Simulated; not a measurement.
# CuCl2 (CuCl2) radical: geometry optimisation

The task: find the minimum of CuCl2 (CuCl2) radical nearest to the start.

Computed with an electronic-structure code. Level: UKS PBE0-D4/def2-TZVP.

### 1 The starting structure

3 atoms, charge 0, spin multiplicity 2.

Atoms are counted from 1 here; the program's logs count them from 0.

Bond lengths: Cu1–Cl2 2.035 Å, Cu1–Cl3 2.034 Å. Angles: Cl2–Cu1–Cl3 180.0°.

As a file:

| atom | x (Å) | y (Å) | z (Å) |
| --- | --- | --- | --- |
| Cu1 | -0.00018 | -0.00010 | -0.00033 |
| Cl2 | -0.01528 | -0.01928 | 2.03452 |
| Cl3 | 0.01546 | 0.01939 | -2.03419 |

### 2 Relaxation

input.yaml

```yaml
crystal:
  periodic: [false, false, false]
  atoms:
    - { symbol: Cu, position_ang: [-0.00018, -0.0001, -0.00033] }
    - { symbol: Cl, position_ang: [-0.01528, -0.01928, 2.03452] }
    - { symbol: Cl, position_ang: [0.01546, 0.01939, -2.03419] }
magnetization:
  spin_polarized: true
  initial_magnetization: 1
basis:
  gaussian: { orbitals: def2-TZVP }
hamiltonian:
  xc: pbe0
  dispersion: d4
output:
  forces: true
relax:
  f_tol: 0.003
  max_steps: 120
```

Run with:

```
$ dft run input.yaml --threads 1 --pin off --max-ram 2560MiB --backend cpu --events-out ev --progress --plain --runs-dir out
```

Log (excerpt; [...] marks lines left out):

```text
Warning: RAYON_NUM_THREADS=1 ignored (pool sized by the plan → 1); use --threads N
[...]
Functional definition: PBE0
[...]
968 factors; integrals over basis functions are off by at most 3.7e-4 eV
[...]
mean field -69673.71927866 eV, -2560.4619569475 hartree, gradient 6.0e-6 eV, S^2 0.756016; 5 other end points of the search recorded, 0 dependent functions left out
[...]
reference -69673.71930885 eV, -2560.4619580572 hartree; 32, 31 occupied and 87, 88 virtual orbitals, 968 factors
relax step   1: F+E_penalty+E_count = -69673.78150979 eV  Δ(F+E_penalty+E_count) = +0.000e0 eV  max|allowed force component| = 4.502e-1 eV/Å  Δτ_max = 0.0000 Å  (293 SCF iters, accepted)
[...]
relax step   2: F+E_penalty+E_count = -69673.79294946 eV  Δ(F+E_penalty+E_count) = -1.144e-2 eV  max|allowed force component| = 2.901e-2 eV/Å  Δτ_max = 0.0249 Å  (201 SCF iters, accepted)
[...]
relax step   3: F+E_penalty+E_count = -69673.79299885 eV  Δ(F+E_penalty+E_count) = -4.939e-5 eV  max|allowed force component| = 2.545e-3 eV/Å  Δτ_max = 0.0016 Å  (206 SCF iters, accepted)
968 factors; integrals over basis functions are off by at most 4.1e-4 eV
[...]
mean field -69673.73139917 eV, -2560.4624023682 hartree, gradient 6.4e-7 eV, S^2 0.755976; 6 other end points of the search recorded, 0 dependent functions left out
[...]
reference -69673.73142942 eV, -2560.4624034799 hartree; 32, 31 occupied and 87, 88 virtual orbitals, 968 factors
Total energy: -69673.79302910 eV, -2560.4646672261 hartree
Atom 0 at    -0.000135    -0.000076    -0.000007 Å, force     0.000078     0.000044     0.000235 eV/Å
Atom 1 at    -0.015502    -0.019543     2.060760 Å, force    -0.000057    -0.000045     0.002310 eV/Å
Atom 2 at     0.015637     0.019629    -2.060753 Å, force    -0.000021     0.000001    -0.002545 eV/Å
Dipole moment:    -0.000110    -0.000064    -0.000013 e Å
```

Run time: 4.6 min. Hardware: 1 thread of Arm Neoverse V1, shared host; peak memory 0.5 GiB.

Step by step:

| step | energy from step 1 (eV) | largest force component (eV/Å) |
| --- | --- | --- |
| 1 | 0.0000 | 0.4502 |
| 2 | -0.0114 | 0.0290 |
| 3 | -0.0115 | 0.0025 |

Bonds that changed most:

| bond | before (Å) | after (Å) | change (Å) |
| --- | --- | --- | --- |
| Cu1–Cl3 | 2.034 | 2.061 | +0.027 |
| Cu1–Cl2 | 2.035 | 2.061 | +0.026 |

### 3 What came out

| quantity | value |
| --- | --- |
| energy gained | 0.0115 eV |
| root mean square move | 0.022 Å |
| dipole moment | 0.00 D |

**Reading.** Bond lengths: Cu1–Cl2 2.061 Å, Cu1–Cl3 2.061 Å. Angles: Cl2–Cu1–Cl3 180.0°. No frequencies were computed here.
